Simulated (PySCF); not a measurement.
# CH5BCl2N− (SMILES C[B-](N)(Cl)Cl): MP2/def2-SVPD

What is the vertical ionisation energy of CH5BCl2N− at MP2/def2-SVPD? Input form: a Python script.

The results are computed with PySCF 2.14.0.

## 1. Starting point

CH5BCl2N−: 10 atoms, total charge -1, spin state singlet. As SMILES, `C[B-](N)(Cl)Cl`. The shape is that of a GFN2-xTB optimisation. This is one conformer, not always the lowest.

Bond lengths: C1–B2 1.636 Å, B2–N3 1.501 Å, B2–Cl4 1.880 Å, B2–Cl5 1.885 Å, C1–H6 1.089 Å, C1–H7 1.092 Å, C1–H8 1.092 Å, N3–H9 1.010 Å, N3–H10 1.011 Å. Some angles: C1–B2–N3 117.6°, C1–B2–Cl4 108.3°, C1–B2–Cl5 108.2°, N3–B2–Cl4 107.0°, N3–B2–Cl5 106.9°, Cl4–B2–Cl5 108.5°, B2–C1–H6 111.9°, B2–C1–H7 111.1°, B2–C1–H8 111.1°, B2–N3–H9 113.6°.

## 2. A single-point energy at MP2/def2-SVPD

Contents of job.py:

```python
from pyscf import gto, scf, mp

mol = gto.M(
    atom=[
    ('C', (-1.044350, -0.579870, -0.059290)),
    ('B', (0.546550, -0.205930, 0.016930)),
    ('N', (0.917450, 1.247240, 0.077310)),
    ('Cl', (1.396710, -0.927370, -1.497140)),
    ('Cl', (1.270650, -1.021680, 1.554180)),
    ('H', (-1.206480, -1.656370, -0.096900)),
    ('H', (-1.579860, -0.198540, 0.812610)),
    ('H', (-1.507810, -0.147740, -0.948700)),
    ('H', (0.655380, 1.766040, -0.748930)),
    ('H', (0.551750, 1.724220, 0.889920)),
],
    basis='def2-svpd',
    max_memory=1860,
    verbose=3,
    charge=-1,
)

mf = scf.RHF(mol)
mf.conv_tol = 1e-10
mf.kernel()
if not mf.converged:
    mf = mf.newton().run(mf.mo_coeff, mf.mo_occ)

pt = mp.MP2(mf, frozen=13).run()
e_final = pt.e_tot
print('E(%s) = %.9f' % ('MP2', e_final))
```

On the command line:

```bash
OMP_NUM_THREADS=1 python job.py
```

The log of the run:

```text
converged SCF energy = -1038.71740850619
E(RMP2) = -1039.46307432023  E_corr = -0.745665814038498
E(SCS-RMP2) = -1039.44539013313  E_corr = -0.727981626940755
E(MP2) = -1039.463074320
```

Wall time 11 s (1 thread of Arm Neoverse V1, shared host); peak memory 0.86 GiB.

## 3. Doublet neutral CH5BCl2N at the same level

Contents of input.py:

```python
from pyscf import gto, scf, mp

mol = gto.Mole()
mol.atom = '''
C     -1.973535    -1.095795    -0.112042
B      1.032830    -0.389151     0.031993
N      1.733729     2.356942     0.146095
Cl     2.639399    -1.752475    -2.829185
Cl     2.401181    -1.930695     2.936975
H     -2.279917    -3.130086    -0.183114
H     -2.985503    -0.375186     1.535610
H     -2.849348    -0.279188    -1.792783
H      1.238489     3.337332    -1.415273
H      1.042656     3.258304     1.681705
'''
mol.basis = 'def2-svpd'
mol.verbose = 4
mol.max_memory = 1860
mol.spin = 1
mol.unit = 'bohr'
mol.build()

hf = scf.UHF(mol)
hf.conv_tol = 1e-10
hf.kernel()
if not hf.converged:
    hf = hf.newton().run(hf.mo_coeff, hf.mo_occ)

pt = mp.MP2(hf, frozen=13).run()
e_final = pt.e_tot
print('Final energy', e_final)
```

On the command line:

```bash
OMP_NUM_THREADS=1 python input.py
```

The log of the run:

```text
PySCF version 2.14.0

[... 118 lines left out ...]
converged SCF energy = -1038.5989251957  <S^2> = 0.76260848  2S+1 = 2.012569
[... 1 line left out ...]
******** <class 'pyscf.mp.ump2.UMP2'> ********
nocc = (np.int64(16), np.int64(15)), nmo = (141, 141)
frozen orbitals 13
E(UMP2) = -1039.29630476567  E_corr = -0.697379569967027
E(SCS-UMP2) = -1039.2814791255  E_corr = -0.682553929801948
E_corr(same-spin) = -0.178040254798251
E_corr(oppo-spin) = -0.519339315168775
Final energy -1039.2963047656674
```

It took 43 s on 1 thread of Arm Neoverse V1, shared host; peak memory 1.2 GiB.

## 4. Results

At MP2/def2-SVPD, 13 core orbitals frozen:

| quantity | value |
| --- | --- |
| singlet CH5BCl2N−: total energy | -1039.46307 Eh |
| singlet CH5BCl2N−: HOMO energy (Hartree–Fock orbitals) | -5.50 eV |
| singlet CH5BCl2N−: LUMO energy (Hartree–Fock orbitals) | 5.37 eV |
| singlet CH5BCl2N−: HOMO–LUMO gap (to an unbound level, set by the basis) | 10.88 eV |
| singlet CH5BCl2N−: correlation energy (13 core orbitals frozen) | -745.7 mEh |
| doublet neutral CH5BCl2N: total energy | -1039.29630 Eh |
| doublet neutral CH5BCl2N: dipole moment (Hartree–Fock density) | 6.88 D |
| doublet neutral CH5BCl2N: HOMO energy (Hartree–Fock orbitals) (highest over α and β) | -10.94 eV |
| doublet neutral CH5BCl2N: LUMO energy (Hartree–Fock orbitals) (lowest over α and β) | -1.17 eV |
| doublet neutral CH5BCl2N: correlation energy (13 core orbitals frozen) | -697.4 mEh |
| doublet neutral CH5BCl2N: ⟨S²⟩ of the reference determinant | 0.763 |
| vertical detachment energy (to the doublet neutral) | 4.538 eV |

**Reading.** The vertical ionisation energy comes to 4.54 eV (438 kJ/mol). Mulliken charges (doublet neutral CH5BCl2N) of the mean-field density run from -0.71 on Cl4 to +1.16 on B2; in a basis this large or diffuse they mean little.
